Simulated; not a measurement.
# Ba4HgAs: one candidate structure

Where does Ba4HgAs go from the start given, RbAlF4 type (P4/mmm, No. 123)?

Computed with an electronic-structure code (DFT PBE, scalar-relativistic, plane waves, PAW, unless a step's input says otherwise).

### 1 Starting point

It takes space group P4/mmm (No. 123, tetragonal). Conventional cell: a = 4.719 Å, b = 4.719 Å, c = 8.134 Å, α = 90.00°, β = 90.00°, γ = 90.00°. Ba (site symmetry mmm) has 2 As at 2.36 Å in its first shell of neighbours. Ba (site symmetry 4mm) has 1 As at 2.25 Å in its first shell of neighbours. Hg (site symmetry 4/mmm) has 8 Ba at 3.80 Å in its first shell of neighbours. As (site symmetry 4/mmm) is surrounded by 6 Ba at 2.25 to 2.36 Å.

As a file:

```cif
data_structure
_symmetry_space_group_name_H-M 'P 1'
_symmetry_Int_Tables_number 1
_cell_length_a 4.7190
_cell_length_b 4.7190
_cell_length_c 8.1338
_cell_angle_alpha 90.000
_cell_angle_beta 90.000
_cell_angle_gamma 90.000
_cell_volume 181.13
loop_
_atom_site_label
_atom_site_type_symbol
_atom_site_fract_x
_atom_site_fract_y
_atom_site_fract_z
_atom_site_occupancy
Ba1 Ba 0.50000 0.00000 0.00000 1
Ba2 Ba 0.00000 0.50000 0.00000 1
Ba3 Ba 0.00000 0.00000 0.27700 1
Ba4 Ba 0.00000 0.00000 0.72300 1
Hg1 Hg 0.50000 0.50000 0.50000 1
As1 As 0.00000 0.00000 0.00000 1
```

### 2 Quick check of gap, pressure and forces

The input, input.yaml:

```yaml
crystal:
  lattice:
    - [4.7189508024, 0.0, 0.0]
    - [0.0, 4.7189508024, 0.0]
    - [0.0, 0.0, 8.1337603606]
  atoms:
    - { symbol: Ba, position: [0.5, 0.0, 0.0] }
    - { symbol: Ba, position: [0.0, 0.5, 0.0] }
    - { symbol: Ba, position: [0.0, 0.0, 0.277] }
    - { symbol: Ba, position: [0.0, 0.0, 0.723] }
    - { symbol: Hg, position: [0.5, 0.5, 0.5] }
    - { symbol: As, position: [0.0, 0.0, 0.0] }
basis:
  ecutwfc: 420
kpoints:
  mp_grid: { grid: [4, 4, 2] }
hamiltonian:
  xc: pbe
scf:
  occupations: { method: gaussian, width: 0.1 }
  lower_state_search: "off"
output:
  forces: true
  stress: true
  eigenvalues: true
```

Started as:

```bash
$ dft run input.yaml --threads 1 --pin off --max-ram 2560MiB --backend cpu --events-out ev --progress --plain --runs-dir out
```

Log, cut to the lines that bear on the results:

```text
[...]
SCF converged after 9 iterations
Free energy (F): -42450.424999 eV
[...]
E sigma→0 (E₀):  -42450.413622 eV
Entropy (-TS):   -0.022754 eV (-3.792 meV/atom)
Fermi energy:    12.092124 eV
[...]
--- Forces (eV/Å), atoms counted from 1 ---
  atom   1  Ba     0.00000000    -0.00000000     0.00000000
  atom   2  Ba     0.00000000    -0.00000000     0.00000000
  atom   3  Ba     0.00000000     0.00000000    14.34623533
  atom   4  Ba     0.00000000     0.00000000   -14.34623533
  atom   5  Hg     0.00000000    -0.00000000     0.00000000
  atom   6  As     0.00000000     0.00000000     0.00000000
[...]
--- Stress (GPa, compression-positive) ---
       36.667438       0.000000       0.000000
        0.000000      36.667438       0.000000
        0.000000       0.000000      56.480249
  P = ⅓ Tr σ = 43.2717 GPa (432.717 kbar)
--- Band table (eV; the first three rows and the last of 12) ---
[...]
```

Wall time 9 s (1 thread of Arm Neoverse V2, shared host); peak memory 0.44 GiB.

From the probe: pressure 43.3 GPa, largest force 14.35 eV/Å, gap on this mesh none (metal). Stress or forces are large, so a loose relaxation on a coarse mesh comes first.

[end of part 1 of 3]
